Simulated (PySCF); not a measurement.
**CrH₂: relaxation and vibrations of the triplet**

Where does triplet CrH₂ go from a linear start, is the end point a minimum, and what are its modes, charges and moments?

Computed with PySCF 2.14.0. Level: PBE0, basis Cr def2-TZVP, H def2-TZVP, no relativity, density fitting.

### Step 1. The starting structure

3 atoms, charge 0, spin multiplicity 3.

Bond lengths: Cr1–H2 1.540 Å, Cr1–H3 1.540 Å. Angles: H2–Cr1–H3 180.0°.

```xyz
3
charge 0 multiplicity 3
Cr    0.0000    0.0000    0.0000
H     0.0000    0.0000    1.5400
H     0.0000    0.0000   -1.5400
```

### Step 2. Relaxation: linear start, triplet

The steps below are one call of a driver around PySCF. For each, scf.py gives the equivalent set-up of the SCF; relaxations use the driver's own optimiser. Before each start the driver seeks the lowest SCF state from one or more starting densities and follows internal instabilities, so scf.py alone need not reach the same state.

The program finds D∞h symmetry in the start, which this walk keeps. Threshold on the gradient: 0.0003 Eh/bohr, with a further test on the energy change.

File scf.py:

```python
from pyscf import gto, scf, dft
mol = gto.M(atom='''
Cr     0.000000     0.000000     0.000000
H      0.000000     0.000000     1.540000
H      0.000000     0.000000    -1.540000''',
    basis={'Cr': 'def2-TZVP', 'H': 'def2-TZVP'},
    charge=0, spin=2)
mf = dft.UKS(mol, xc='PBE0')
mf.grids.atom_grid = (50, 194)
aux = {'Cr': 'def2-universal-JKFIT', 'H': 'def2-universal-JKFIT'}
mf = mf.density_fit(auxbasis=aux)
mf.kernel()
```

Steps of the walk:

```csv
step,energy (Eh),change (kJ/mol),largest symmetric gradient (Eh/bohr)
0,-1045.293394,0.00,0.05259
1,-1045.305112,-30.76,0.02379
2,-1045.308776,-40.39,0.00623
3,-1045.309092,-41.21,0.00099
4,-1045.309101,-41.24,0.00005
```

The walk needed 2.7 s of wall time on 4 threads, shared host.

Geometry (Å) and forces (eV/Å) at some steps:

```
step 0
Cr   0.000   0.000   0.000   0.000   0.000   0.000
H    0.000   0.000   1.540   0.000   0.001   2.704
H    0.000   0.000  -1.540   0.000  -0.001  -2.704
step 1
Cr   0.000   0.000   0.000   0.000   0.000   0.000
H    0.000   0.000   1.623   0.000   0.001   1.223
H    0.000   0.000  -1.623   0.000  -0.001  -1.223
step 2
Cr   0.000   0.000   0.000   0.000   0.000   0.000
H    0.000   0.000   1.689   0.000   0.001   0.320
H    0.000   0.000  -1.689   0.000  -0.001  -0.320
step 3
Cr   0.000   0.000   0.000   0.000   0.000   0.000
H    0.000   0.000   1.712   0.000   0.000   0.051
H    0.000   0.000  -1.712   0.000   0.000  -0.051
step 4
Cr   0.000   0.000   0.000   0.000   0.000   0.000
H    0.000   0.000   1.717   0.000   0.000   0.003
H    0.000   0.000  -1.717   0.000   0.000  -0.003
```

It settles in D∞h symmetry, 41.2 kJ/mol below the start, after 4 steps: Cr–H 1.717 Å (×2); H–Cr–H 180.0°.

### Step 3. Frequencies

The point is checked on the finer grid, and tightened if its gradient asks for it. The Hessian and the dipole derivatives come from central differences of analytic gradients, with steps of 0.01 bohr.

Changes to scf.py since step 2:

```diff
@@ -4,2 +4,2 @@
-H      0.000000     0.000000     1.540000
-H      0.000000     0.000000    -1.540000''',
+H      0.000000     0.000000     1.716670
+H     -0.000000    -0.000000    -1.716670''',
@@ -9 +9 @@
-mf.grids.atom_grid = (50, 194)
+mf.grids.atom_grid = (75, 302)
```

The driver hands on the density of the step before, so the log starts near convergence.

SCF at the final geometry:

```text
init E= -1045.30913681805
[... the frontier-level lines of each cycle are left out ...]
cycle= 1 E= -1045.30913681899  delta_E= -9.31e-10  |g|= 1.23e-05  |ddm|= 3.85e-05
cycle= 2 E= -1045.30913681992  delta_E= -9.35e-10  |g|= 1.23e-05  |ddm|= 3.85e-05
cycle= 3 E= -1045.30913680862  delta_E= 1.13e-08  |g|= 1.22e-05  |ddm|= 0.000469
cycle= 4 E= -1045.30913680348  delta_E= 5.15e-09  |g|= 1.2e-05  |ddm|= 0.000218
cycle= 5 E= -1045.3091367974  delta_E= 6.08e-09  |g|= 1.19e-05  |ddm|= 0.000262
cycle= 6 E= -1045.30913673266  delta_E= 6.47e-08  |g|= 9.95e-06  |ddm|= 0.00327
cycle= 7 E= -1045.30913671751  delta_E= 1.52e-08  |g|= 9.24e-06  |ddm|= 0.000963
cycle= 8 E= -1045.30913667767  delta_E= 3.98e-08  |g|= 7.18e-06  |ddm|= 0.00346
cycle= 9 E= -1045.30913667476  delta_E= 2.91e-09  |g|= 6.99e-06  |ddm|= 0.000398
cycle= 10 E= -1045.30913667426  delta_E= 4.99e-10  |g|= 6.7e-06  |ddm|= 0.000254
cycle= 11 E= -1045.30913667459  delta_E= -3.3e-10  |g|= 6.17e-06  |ddm|= 0.000441
cycle= 12 E= -1045.30913667585  delta_E= -1.25e-09  |g|= 4.17e-06  |ddm|= 0.00113
cycle= 13 E= -1045.30913667675  delta_E= -9.03e-10  |g|= 1.93e-06  |ddm|= 0.00141
cycle= 14 E= -1045.30913667676  delta_E= -9.55e-12  |g|= 1.58e-06  |ddm|= 0.000271
Extra cycle  E= -1045.30913667677  delta_E= -8.64e-12  |g|= 1.93e-06  |ddm|= 4.98e-06
converged SCF energy = -1045.30913667677  <S^2> = 3.0059507  2S+1 = 3.6088506
```

The whole step took 5.2 s.

Geometry: D∞h; Cr–H 1.717 Å (×2); H–Cr–H 180.0°.

Harmonic modes (main isotopes):

```json
{"symmetry": "πu", "ω (cm⁻¹)": "381", "IR (km/mol)": "688", "μ (u)": "1.05", "type": "bend"}
{"symmetry": "σu+", "ω (cm⁻¹)": "1496", "IR (km/mol)": "1482", "μ (u)": "1.05", "type": "stretch"}
{"symmetry": "σg+", "ω (cm⁻¹)": "1711", "IR (km/mol)": "0.0", "μ (u)": "1.01", "type": "stretch"}
```

No imaginary mode, so this is a minimum.

Constants and moments:

```
Dipole moment                                                   : 0.00 D
Highest occupied level                                          : -6.61 eV
Lowest empty level                                              : -3.30 eV
Rotational constants                                            : 2.838 cm⁻¹
Zero-point energy                                               : 23.7 kJ/mol
Principal polarisabilities                                      : 23.7, 23.7, 48.9 bohr³
Atomisation energy without zero-point energy                    : 214 kJ/mol
Principal traceless quadrupole moments about the centre of mass : -13.73, 6.86, 6.86 D Å
Entropy at 298.15 K and 1 bar (electronic part: spin only)      : 214.7 J/(mol K)
Heat capacity Cp at 298.15 K                                    : 42.2 J/(mol K)
Enthalpy at 298.15 K above 0 K                                  : 10.42 kJ/mol
Rotational symmetry number                                      : 2
Spin squared ⟨S²⟩                                               : 3.006
```

Charges (e) and bond orders:

| atom | Mulliken | Löwdin | polar tensor | spin (Mulliken) | Mayer order to Cr1 |
| --- | --- | --- | --- | --- | --- |
| Cr1 | 0.43 | 0.51 | 1.12 | 2.14 | – |
| H2,3 | -0.22 | -0.26 | -0.56 | -0.07 | 0.82 |

Outer orbital energies (eV). α occupied: -52.68, -51.64, -51.64, -8.99, -8.09, -8.09, -8.01, -6.70; empty: -3.30, -1.74, 0.93, 0.93. β occupied: -572.96, -78.54, -49.54, -49.54, -49.06, -8.63, -6.89, -6.61; empty: -2.67, -1.08, -1.08, -0.65.

Mulliken populations on Cr1: s 6.64, p 12.43, d 4.50, f 0.00.

### Step 4. Results

| quantity | value |
| --- | --- |
| minimum | broken-symmetry (Ms = 1), D∞h |
| geometry | Cr–H 1.717 Å (×2); H–Cr–H 180.0° |
| wavenumbers (cm⁻¹) | 381 (πu), 1496 (σu+), 1711 (σg+) |
| dipole moment | 0.00 D |
| highest occupied, lowest empty level (either spin) | -6.61, -3.30 eV |
| polar-tensor charge of Cr1 | +1.12 e |
| zero-point energy | 23.7 kJ/mol |
| entropy at 298.15 K | 214.7 J/(mol K) |
| atomisation energy (no zero-point energy) | 214 kJ/mol |
| ⟨S²⟩ | 3.006 |

In words: The molecule stays D∞h, as typed, and the end point is a minimum. The determinant is spin-contaminated (⟨S²⟩ = 3.01 against 2.00), so it is no pure spin state. The strongest infrared band lies at 1496 cm⁻¹ (σu+, stretch). Cr1 has a polar-tensor charge of +1.1 e (a dipole derivative, not a static charge), yet symmetry cancels the bond dipoles. Other starts or spin states, not run here, may lie lower. The determinant is spin-contaminated (⟨S²⟩ = 3.01, pure value 2.00). One determinant may miss the lowest occupation of an open d or f shell.

The search up to here took 14 s.
